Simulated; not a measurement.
# Alloy of SnS2 and SnSe2 (32 of 72 S sites exchanged), 108 atoms

Aim: relax the alloy cell and compare the gap by PBEsol.

Method: density functional theory, PAW datasets, plane waves.

1 further run of the same task is left out (it didn't finish).

**1. Starting point**

108 atoms (36 Sn, 40 S, 32 Se); a = 22.285 Å, b = 22.285 Å, c = 18.000 Å, α = 90.00°, β = 90.00°, γ = 120.00°. All atoms were shaken off their sites by about 0.02 Å along each axis.

The runs, in order: (2) PBEsol cell relaxation at the Γ point alone, on 1 × NVIDIA GB300 Max-Q with 8 threads of Arm Neoverse-V2.

**2. PBEsol relaxation of the cell and the positions**

File in.yaml:

```yaml
crystal:
  lattice:
    - [22.284910, 0.000000, 0.000000]
    - [-11.142455, 19.299298, 0.000000]
    - [0.000000, 0.000000, 18.000000]
  atoms:
    - { symbol: Sn, position: [0.998994, 0.001033, 0.501323] }
    - { symbol: Sn, position: [0.001339, 0.166761, 0.500121] }
    - { symbol: Sn, position: [0.001260, 0.332933, 0.499640] }
    - { symbol: Sn, position: [0.000006, 0.498284, 0.497907] }
    - { symbol: Sn, position: [0.000360, 0.667181, 0.499784] }
    - { symbol: Sn, position: [0.999683, 0.833684, 0.502204] }
    - { symbol: Sn, position: [0.165938, 0.000404, 0.499340] }
    - { symbol: Sn, position: [0.167259, 0.166705, 0.498944] }
    - { symbol: Sn, position: [0.167455, 0.333342, 0.499734] }
    - { symbol: Sn, position: [0.167294, 0.501037, 0.500899] }
    - { symbol: Sn, position: [0.165725, 0.663918, 0.500541] }
    - { symbol: Sn, position: [0.166099, 0.833431, 0.500400] }
    - { symbol: Sn, position: [0.334883, 0.001507, 0.499636] }
    - { symbol: Sn, position: [0.333950, 0.167295, 0.499878] }
    - { symbol: Sn, position: [0.332608, 0.333488, 0.498397] }
    - { symbol: Sn, position: [0.332366, 0.501402, 0.500280] }
    - { symbol: Sn, position: [0.335006, 0.667355, 0.500475] }
    - { symbol: Sn, position: [0.334792, 0.834376, 0.498677] }
    - { symbol: Sn, position: [0.499434, 0.000941, 0.500478] }
    - { symbol: Sn, position: [0.498667, 0.166400, 0.500594] }
    - { symbol: Sn, position: [0.498733, 0.332912, 0.500393] }
    - { symbol: Sn, position: [0.499984, 0.500887, 0.501753] }
    - { symbol: Sn, position: [0.499909, 0.665688, 0.500998] }
    - { symbol: Sn, position: [0.498950, 0.832569, 0.499169] }
    - { symbol: Sn, position: [0.665566, 0.999584, 0.500838] }
    - { symbol: Sn, position: [0.667192, 0.167093, 0.499426] }
    - { symbol: Sn, position: [0.667028, 0.332633, 0.497113] }
    - { symbol: Sn, position: [0.666996, 0.500333, 0.499802] }
    - { symbol: Sn, position: [0.666543, 0.666713, 0.499298] }
    - { symbol: Sn, position: [0.667003, 0.833355, 0.499627] }
    - { symbol: Sn, position: [0.831364, 0.998321, 0.502723] }
    - { symbol: Sn, position: [0.833365, 0.165946, 0.500264] }
    - { symbol: Sn, position: [0.832874, 0.332891, 0.499600] }
    - { symbol: Sn, position: [0.832137, 0.498214, 0.500993] }
    - { symbol: Sn, position: [0.832444, 0.665738, 0.501266] }
    - { symbol: Sn, position: [0.834270, 0.835040, 0.501037] }
    - { symbol: S, position: [0.054794, 0.109415, 0.584235] }
    - { symbol: S, position: [0.056203, 0.278733, 0.587039] }
    - { symbol: S, position: [0.054031, 0.610446, 0.585671] }
    - { symbol: S, position: [0.054916, 0.776681, 0.583549] }
    - { symbol: S, position: [0.054367, 0.944214, 0.583055] }
    - { symbol: S, position: [0.223887, 0.444574, 0.584068] }
    - { symbol: S, position: [0.222894, 0.610844, 0.585226] }
    - { symbol: S, position: [0.389790, 0.445092, 0.585186] }
    - { symbol: S, position: [0.387205, 0.609095, 0.585810] }
    - { symbol: S, position: [0.389578, 0.778478, 0.585151] }
    - { symbol: S, position: [0.389735, 0.944712, 0.582646] }
    - { symbol: S, position: [0.554857, 0.443302, 0.584873] }
    - { symbol: S, position: [0.556527, 0.611808, 0.583458] }
    - { symbol: S, position: [0.721007, 0.110251, 0.585529] }
    - { symbol: S, position: [0.723974, 0.612014, 0.586505] }
    - { symbol: S, position: [0.889295, 0.111100, 0.584544] }
    - { symbol: S, position: [0.889555, 0.778506, 0.587464] }
    - { symbol: S, position: [0.111336, 0.055776, 0.416483] }
    - { symbol: S, position: [0.110992, 0.390346, 0.416778] }
    - { symbol: S, position: [0.111032, 0.555971, 0.413955] }
    - { symbol: S, position: [0.109685, 0.721367, 0.414029] }
    - { symbol: S, position: [0.277537, 0.056225, 0.418424] }
    - { symbol: S, position: [0.275962, 0.722595, 0.416998] }
    - { symbol: S, position: [0.442620, 0.220909, 0.415883] }
    - { symbol: S, position: [0.442838, 0.387381, 0.413966] }
    - { symbol: S, position: [0.444393, 0.555734, 0.414787] }
    - { symbol: S, position: [0.444171, 0.721020, 0.417488] }
    - { symbol: S, position: [0.444618, 0.890365, 0.414626] }
    - { symbol: S, position: [0.610241, 0.054977, 0.413622] }
    - { symbol: S, position: [0.612753, 0.557617, 0.413803] }
    - { symbol: S, position: [0.611909, 0.722476, 0.414964] }
    - { symbol: S, position: [0.778157, 0.222930, 0.417083] }
    - { symbol: S, position: [0.777643, 0.388799, 0.414192] }
    - { symbol: S, position: [0.777626, 0.553077, 0.414631] }
    - { symbol: S, position: [0.778134, 0.889344, 0.415255] }
    - { symbol: S, position: [0.944396, 0.054684, 0.414963] }
    - { symbol: S, position: [0.944068, 0.222593, 0.413175] }
    - { symbol: S, position: [0.944765, 0.555871, 0.414923] }
    - { symbol: S, position: [0.945591, 0.723720, 0.414686] }
    - { symbol: S, position: [0.944955, 0.890544, 0.417894] }
    - { symbol: Se, position: [0.057083, 0.444508, 0.585358] }
    - { symbol: Se, position: [0.222272, 0.112086, 0.584658] }
    - { symbol: Se, position: [0.221672, 0.276632, 0.585160] }
    - { symbol: Se, position: [0.222496, 0.776355, 0.584708] }
    - { symbol: Se, position: [0.221992, 0.943556, 0.585131] }
    - { symbol: Se, position: [0.387473, 0.111492, 0.585009] }
    - { symbol: Se, position: [0.389698, 0.278374, 0.584122] }
    - { symbol: Se, position: [0.556354, 0.111464, 0.586410] }
    - { symbol: Se, position: [0.555667, 0.278203, 0.585700] }
    - { symbol: Se, position: [0.553465, 0.776813, 0.582389] }
    - { symbol: Se, position: [0.557542, 0.946565, 0.585791] }
    - { symbol: Se, position: [0.721688, 0.276876, 0.585977] }
    - { symbol: Se, position: [0.722054, 0.443818, 0.584507] }
    - { symbol: Se, position: [0.722671, 0.776279, 0.586227] }
    - { symbol: Se, position: [0.721806, 0.944204, 0.585375] }
    - { symbol: Se, position: [0.888852, 0.277770, 0.583847] }
    - { symbol: Se, position: [0.890471, 0.446203, 0.584236] }
    - { symbol: Se, position: [0.890277, 0.612005, 0.584141] }
    - { symbol: Se, position: [0.888497, 0.944764, 0.583293] }
    - { symbol: Se, position: [0.110607, 0.221572, 0.415994] }
    - { symbol: Se, position: [0.111071, 0.888996, 0.415452] }
    - { symbol: Se, position: [0.277746, 0.222704, 0.414019] }
    - { symbol: Se, position: [0.279021, 0.389046, 0.415176] }
    - { symbol: Se, position: [0.277139, 0.555337, 0.414562] }
    - { symbol: Se, position: [0.275294, 0.888876, 0.415421] }
    - { symbol: Se, position: [0.444347, 0.054174, 0.414643] }
    - { symbol: Se, position: [0.610623, 0.221131, 0.416868] }
    - { symbol: Se, position: [0.611597, 0.388672, 0.411972] }
    - { symbol: Se, position: [0.611195, 0.890360, 0.415560] }
    - { symbol: Se, position: [0.778227, 0.054713, 0.413881] }
    - { symbol: Se, position: [0.778593, 0.723699, 0.415470] }
    - { symbol: Se, position: [0.944622, 0.387906, 0.415982] }
kpoints:
  mp_grid: { grid: [1, 1, 1] }
hamiltonian:
  xc: pbesol
scf:
  occupations: { method: fermi_dirac, width: 0.01 }
relax:
  f_tol: 0.03
  max_steps: 80
  escape_saddle: false
  adjacent_minimum: "off"
  cell: { fix: [c, alpha, beta] }
output:
  forces: true
  eigenvalues: true
  populations: true
```

On the command line:

```
$ dft run in.yaml --threads 8 --pin off --max-ram 118750MiB --runs-dir r --events-out ev --progress --plain --backend cuda --devices 0,
```

What it wrote:

```text
Pseudopotentials: kind: paw
Functional definition: PBEsol
  exchange = pbesol_x
  correlation = pbesol_c
Crystal: 108 atoms, lattice volume = 7741.496 Å³
Basis set: ecut = 420 eV, 151273 PW (Γ), exchange–correlation on 300×300×250 points (8 copies of the dense FFT grid, shifted against one another)
Bands: 754, of which v1, the nominal top of the filled ones, is band 628 counted from 1 (627 counted from 0)
Symmetry: 1 space group operations
Space group: P1 (ITA 1), of the structure as read, at distance tolerance 2.0e-4 Å
k-points: 1
Non-local potential: Sn, projectors of the file, l = 0: 2, l = 1: 2, l = 2: 2, l = 3: 2
Non-local potential: S, projectors of the file, l = 0: 2, l = 1: 2, l = 2: 2
Non-local potential: Se, projectors of the file, l = 0: 2, l = 1: 2, l = 2: 3, l = 3: 1
PAW form: soft (Blöchl's): semilocal exchange-correlation on the pseudo side does not see the compensation charge
PAW frozen core: Sn, regenerated for the run's functional, and the local potential with it (the file was generated under x = pbe(κ = 0.804, μ = 0.2195149727645171), c = pbe(β = 0.06672455060314922))
PAW frozen core: S, regenerated for the run's functional, and the local potential with it (the file was generated under x = pbe(κ = 0.804, μ = 0.2195149727645171), c = pbe(β = 0.06672455060314922))
PAW frozen core: Se, regenerated for the run's functional, and the local potential with it (the file was generated under x = pbe(κ = 0.804, μ = 0.2195149727645171), c = pbe(β = 0.06672455060314922))
PAW one-centre angular grid: Sn, 590 points (default); XC on 64 Gauss nodes
PAW one-centre angular grid: S, 110 points (default); XC on 64 Gauss nodes
PAW one-centre angular grid: Se, 590 points (default); XC on 64 Gauss nodes
Initial density: superposition of atomic densities (neutral atoms: chi_scale 0, normalization atom), corrected by the library's trained network
Initial wavefunctions: pseudopotential atomic-orbital guess
Functional: x = pbesol(κ = 0.804, μ = 0.12345679012345678), c = pbesol(β = 0.046)
SCF iter   1: F=—  HF=-423199.305840 eV  |F-HF|=—  |Δ(HF+E_count)|=         —  Δρ=2.45e-3  dr2=7.76e-1  ethr=1.77e-3  ⟨swp⟩=8.0  Hψ=3257  notcnv=0  defer=43
preconditioner: auto → Resta (q_TF=auto, 2.015 Å⁻¹)  ε∞=1.7  [insulator: Δε(μ)=1.060 eV  Ē_g=15.464 eV  σ=0.010 eV  W_gap=1.00  n_scr=1072 (ndim 8)  ℏωp=12.9 eV  f_vac=0.644  D(μ)=0.00/eV (n_scr^D=0)  ε∞_Penn≈1.7  vacuum switching on, ρ_ref=1.7e-2 e/Å³]
SCF iter   2: F=—  HF=-423199.069344 eV  |F-HF|=—  |Δ(HF+E_count)|=   2.36e-1  Δρ=9.74e-4  dr2=1.79e-1  ethr=6.18e-5  ⟨swp⟩=3.0  Hψ=1153  notcnv=0  defer=117
[... 7 lines of SCF cycles left out ...]
SCF iter  10: F=—  HF=-423199.066182 eV  |F-HF|=—  |Δ(HF+E_count)|=   2.47e-6  Δρ=2.15e-6  dr2=5.63e-7  ethr=1.05e-10  ⟨swp⟩=4.0  Hψ=1510  notcnv=0  defer=117
SCF iter  11: F=-423199.066184 eV  HF=-423199.066183 eV  |F-HF|=7.84e-7  |Δ(HF+E_count)|=   1.34e-6  Δρ=1.02e-6  dr2=6.76e-8  ethr=7.96e-12  ⟨swp⟩=18.0  Hψ=4128  notcnv=0
SCF 1 converged in 11 iterations: F = -423199.066184 eV  dr2 = 6.76e-8
relax step   1: F+E_penalty+E_count = -423199.06618423 eV  Δ(F+E_penalty+E_count) = +0.000e0 eV  max|allowed force component| = 1.448e0 eV/Å  Δτ_max = 0.0000 Å  P = +0.108 GPa  Ω = 7741.496 Å³  fix = [c, alpha, beta]  reactions: c +0.056 GPa; alpha -0.007, beta +0.028 GPa/rad  (11 SCF iters, dr2 threshold 1.00e-7 eV, accepted)
[... 13 lines left out ...]
relax step   2: F+E_penalty+E_count = -423201.21823265 eV  Δ(F+E_penalty+E_count) = -2.152e0 eV  max|allowed force component| = 6.896e-1 eV/Å  Δτ_max = 0.1948 Å  P = -0.098 GPa  Ω = 7775.501 Å³  energy of the carried Pulay correction = -2.945e-3 eV  fix = [c, alpha, beta]  reactions: c -0.150 GPa; alpha -0.001, beta +0.010 GPa/rad  (9 SCF iters, dr2 threshold 1.08e-5 eV, accepted)
[... 3 lines left out ...]
relax step   3: F+E_penalty+E_count = -423201.94666514 eV  Δ(F+E_penalty+E_count) = -7.284e-1 eV  max|allowed force component| = 8.413e-2 eV/Å  Δτ_max = 0.2000 Å  P = +0.013 GPa  Ω = 7748.186 Å³  energy of the carried Pulay correction = -5.804e-4 eV  fix = [c, alpha, beta]  reactions: c +0.007 GPa; alpha -0.002, beta -0.002 GPa/rad  (9 SCF iters, dr2 threshold 1.08e-5 eV, accepted)
[... 11 lines left out ...]
relax step   4: F+E_penalty+E_count = -423201.96056095 eV  Δ(F+E_penalty+E_count) = -1.390e-2 eV  max|allowed force component| = 1.045e-2 eV/Å  Δτ_max = 0.0402 Å  P = +0.001 GPa  Ω = 7752.258 Å³  energy of the carried Pulay correction = -9.335e-4 eV  fix = [c, alpha, beta]  reactions: c +0.001 GPa; alpha +0.000, beta +0.000 GPa/rad  (8 SCF iters, dr2 threshold 4.42e-7 eV, accepted)
[... 13 lines left out ...]
relax step   5: F+E_penalty+E_count = -423201.96123897 eV  Δ(F+E_penalty+E_count) = -6.780e-4 eV  max|allowed force component| = 1.040e-2 eV/Å  Δτ_max = 0.0000 Å  P = +0.001 GPa  Ω = 7752.258 Å³  fix = [c, alpha, beta]  reactions: c +0.001 GPa; alpha +0.000, beta +0.000 GPa/rad  stress off target by 2.00e-3 GPa on what of the cell is left free  SCF on the basis re-selected at this cell (its energy [...]
SCF converged after 8 iterations
Free energy (F): -423201.961239 eV
Harris-Foulkes:  -423201.961239 eV  (|F-HF|=7.61e-8)
Internal energy: -423201.961239 eV  (E = F + TS)
E sigma→0 (E₀):  -423201.961239 eV
Fermi energy:    -1.263481 eV
--- Per-component energies (eV) ---
  E_band       = -27574.325830
  E_kinetic    = 14810.884988
  E_local      = -684397.671076  (includes V_loc(G=0)·N_el)
  E_nonlocal   = -18852.380980
  E_hartree    = 338608.108803
  E_xc         = -20732.803956
  E_vxc        = -10044.341544  (∫ρ·V_xc dr)
  E_paw        = -229680.052525  (= ΣΔE_a)
  E_vpaw       = -6307.019643  (= ΣTr[D̂ρ^β])
  E_aug_tail   = -0.019500  (compensation charges beyond the density's cutoff)
  E_ewald      = 176996.970390
  E_core_change = 45.002618  (= ΣΔE_core)
  E_smearing   = -0.000000  (= −TS)
  E_closure    = 0.000000  (closes the sum)
  Σ components = -423201.961239   (vs F -423201.961239, Δ=0.00e0)
--- Forces (eV/Å), atoms counted from 1 ---
  atom   1  Sn     0.00221795     0.00809166     0.00347855
  atom   2  Sn    -0.00455311    -0.00240114     0.00501474
[... 14 atoms left out ...]
  atom  17  Sn     0.00716692    -0.00622564     0.00178723
[... 7 atoms left out ...]
  atom  25  Sn     0.01040438    -0.00685374    -0.00059862
  atom  26  Sn    -0.00865733     0.00528721    -0.00177529
[... 4 atoms left out ...]
  atom  31  Sn     0.00865809     0.00063576     0.00185673
[... 2 atoms left out ...]
  atom  34  Sn    -0.00180392     0.00755114    -0.00393660
[... 10 atoms left out ...]
  atom  45  S     -0.00037093     0.00887212    -0.00320774
[... 30 atoms left out ...]
  atom  76  S      0.00847925    -0.00674839     0.00214233
[... 32 atoms left out ...]
  max |Σ_I F_I| component: 1.42e-5 eV/Å
--- Stress (GPa, compression-positive) ---
        0.000747      -0.000002      -0.000215
       -0.000002       0.002003      -0.000243
       -0.000215      -0.000243       0.000652
  P = ⅓ Tr σ = 0.0011 GPa (0.011 kbar)
--- Band table (eV) ---
  k-point 0: bands = [... 616 lower levels ..., "-2.0650", "-2.0418", "-2.0153", "-2.0049", "-1.9538", "-1.9339", "-1.8570", "-1.8530", "-1.8320", "-1.8148", "-1.7969", "-1.7835", "-0.7448", "-0.7245", "-0.7005", "-0.2213", "-0.2032", "-0.2025", "-0.1871", "-0.1771", "-0.1730", "0.1283", "0.1362", "0.1553", ... 114 higher levels ...]
--- Relaxed structure (4 steps of the walk, 4 accepted, 1 SCFs on fresh bases) ---
  F+E_penalty+E_count = -423201.96123897 eV   max|allowed force component| = 1.040e-2 eV/Å   (the final SCF, on the basis selected at the relaxed cell)
  cell:  # Å, volume = 7752.2577 Å³
    - [22.299538299192726, -0.0001632631316406054, 1.2002443153753088e-111]
    - [-11.149910539614538, 19.313529984055567, -2.1101437094456784e-112]
    - [9.694630885543427e-112, 3.629116541635638e-112, 18.0]
  atoms:
    - { symbol: Sn, position: [1.0012596247466425, 0.0002088447021601637, 0.4982909042804427] }
    - { symbol: Sn, position: [-0.0015066281553036132, 0.16559397975649262, 0.49571257846965155] }
[... 106 atoms left out ...]
--- Löwdin populations: 108 sites ---
  site symbol       q [e]
     0     Sn     13.2476
     1     Sn     13.2488
[... 106 atoms left out ...]
  spilling = 0.004107 (of n_electrons = 1256.000000)
```

It took 31 s on 1 × NVIDIA GB300 Max-Q with 8 threads of Arm Neoverse-V2, shared host; peak host memory 3.4 GiB.

Step by step (solves on a freshly chosen basis count as rows, and their energies jump a little):

| accepted step | energy change (eV) | largest force component (eV/Å) | SCF cycles | pressure (GPa) |
| --- | --- | --- | --- | --- |
| 1 | 0.000 | 1.448 | 11 | 0.11 |
| 2 | -2.152 | 0.690 | 9 | -0.10 |
| 3 | -2.880 | 0.084 | 9 | 0.01 |
| 4 | -2.894 | 0.011 | 8 | 0.00 |
| 5 | -2.895 | 0.010 | 8 | 0.00 |

Largest shifts, less the median shift:

| atom | shift (Å) | dx | dy | dz |
| --- | --- | --- | --- | --- |
| S69 | 0.205 | 0.013 | 0.037 | 0.202 |
| Se99 | 0.205 | -0.006 | 0.010 | -0.204 |
| S38 | 0.200 | 0.036 | -0.028 | -0.194 |
| Se96 | 0.197 | -0.033 | -0.007 | -0.194 |
| Se100 | 0.194 | -0.012 | 0.039 | -0.190 |
| S42 | 0.190 | -0.010 | 0.022 | -0.189 |
| Se89 | 0.189 | -0.061 | 0.059 | 0.168 |
| Se93 | 0.180 | 0.017 | -0.004 | 0.180 |

|  | before | after | change |
| --- | --- | --- | --- |
| a (Å) | 22.285 | 22.300 | +0.07 % |
| b (Å) | 22.285 | 22.301 | +0.07 % |
| c (Å) | 18.000 | 18.000 | +0.00 % |
| volume (Å³/atom) | 71.681 | 71.780 | +0.14 % |

At the Γ point alone the filled levels end at -1.784 eV and the empty ones begin at -0.745 eV, a spacing of 1.04 eV.

Planar mean of the electrostatic potential energy along c, from the vacuum level:

```json
{"z (Å)": "0.00", "v (eV)": "0.00"}
{"z (Å)": "0.29", "v (eV)": "0.00"}
{"z (Å)": "0.58", "v (eV)": "0.00"}
{"z (Å)": "0.86", "v (eV)": "0.00"}
{"z (Å)": "1.15", "v (eV)": "0.00"}
{"z (Å)": "1.58", "v (eV)": "0.01"}
{"z (Å)": "1.87", "v (eV)": "0.01"}
{"z (Å)": "2.16", "v (eV)": "0.01"}
{"z (Å)": "2.45", "v (eV)": "0.01"}
{"z (Å)": "2.74", "v (eV)": "0.01"}
{"z (Å)": "3.02", "v (eV)": "0.01"}
{"z (Å)": "3.31", "v (eV)": "0.01"}
{"z (Å)": "3.60", "v (eV)": "0.01"}
{"z (Å)": "3.89", "v (eV)": "0.01"}
{"z (Å)": "4.18", "v (eV)": "0.01"}
{"z (Å)": "4.61", "v (eV)": "0.01"}
{"z (Å)": "4.90", "v (eV)": "0.00"}
{"z (Å)": "5.18", "v (eV)": "-0.02"}
{"z (Å)": "5.47", "v (eV)": "-0.07"}
{"z (Å)": "5.76", "v (eV)": "-0.19"}
{"z (Å)": "6.05", "v (eV)": "-0.50"}
{"z (Å)": "6.34", "v (eV)": "-1.27"}
{"z (Å)": "6.62", "v (eV)": "-3.10"}
{"z (Å)": "6.91", "v (eV)": "-5.94"}
{"z (Å)": "7.20", "v (eV)": "-8.55"}
{"z (Å)": "7.63", "v (eV)": "-10.26"}
{"z (Å)": "7.92", "v (eV)": "-10.75"}
{"z (Å)": "8.21", "v (eV)": "-10.73"}
{"z (Å)": "8.50", "v (eV)": "-9.73"}
{"z (Å)": "8.78", "v (eV)": "-7.86"}
{"z (Å)": "9.07", "v (eV)": "-7.29"}
{"z (Å)": "9.36", "v (eV)": "-8.91"}
{"z (Å)": "9.65", "v (eV)": "-10.34"}
{"z (Å)": "9.94", "v (eV)": "-10.70"}
{"z (Å)": "10.22", "v (eV)": "-10.22"}
{"z (Å)": "10.66", "v (eV)": "-8.98"}
{"z (Å)": "10.94", "v (eV)": "-7.24"}
{"z (Å)": "11.23", "v (eV)": "-4.72"}
{"z (Å)": "11.52", "v (eV)": "-2.31"}
{"z (Å)": "11.81", "v (eV)": "-0.94"}
{"z (Å)": "12.10", "v (eV)": "-0.40"}
{"z (Å)": "12.38", "v (eV)": "-0.18"}
{"z (Å)": "12.67", "v (eV)": "-0.09"}
{"z (Å)": "12.96", "v (eV)": "-0.05"}
{"z (Å)": "13.25", "v (eV)": "-0.03"}
{"z (Å)": "13.68", "v (eV)": "-0.02"}
{"z (Å)": "13.97", "v (eV)": "-0.02"}
{"z (Å)": "14.26", "v (eV)": "-0.02"}
{"z (Å)": "14.54", "v (eV)": "-0.01"}
{"z (Å)": "14.83", "v (eV)": "-0.01"}
{"z (Å)": "15.12", "v (eV)": "-0.01"}
{"z (Å)": "15.41", "v (eV)": "-0.01"}
{"z (Å)": "15.70", "v (eV)": "-0.01"}
{"z (Å)": "15.98", "v (eV)": "-0.01"}
{"z (Å)": "16.27", "v (eV)": "-0.01"}
{"z (Å)": "16.70", "v (eV)": "-0.01"}
{"z (Å)": "16.99", "v (eV)": "0.00"}
{"z (Å)": "17.28", "v (eV)": "0.00"}
{"z (Å)": "17.57", "v (eV)": "0.00"}
{"z (Å)": "17.86", "v (eV)": "0.00"}
```

The top filled level lies 6.28 eV and the lowest empty level 5.24 eV below the vacuum level.

**3. Results**

| level | time | top filled to lowest empty (eV) | top filled below vacuum (eV) |
| --- | --- | --- | --- |
| PBEsol, relaxation | 31 s (GPU) | 1.04 | 6.28 |

```
     quantity                                                                          value
   relaxation                                               5 recorded steps, 2.90 eV gained
largest shift                                                  0.21 Å (S69 and others alike)
 relaxed cell  a = 22.300 Å, b = 22.301 Å, c = 18.000 Å, α = 90.00°, β = 90.00°, γ = 120.00°
```

**Reading.** The relaxation lowers the energy by 2.90 eV; the largest shift is 0.21 Å (S69 and others alike), while the volume changes by +0.1 %. Spin–orbit coupling is left out, which matters for the band edges of the heavier elements here. With one k point the spacing samples only the states that fold onto it, so it can exceed the gap over the zone.
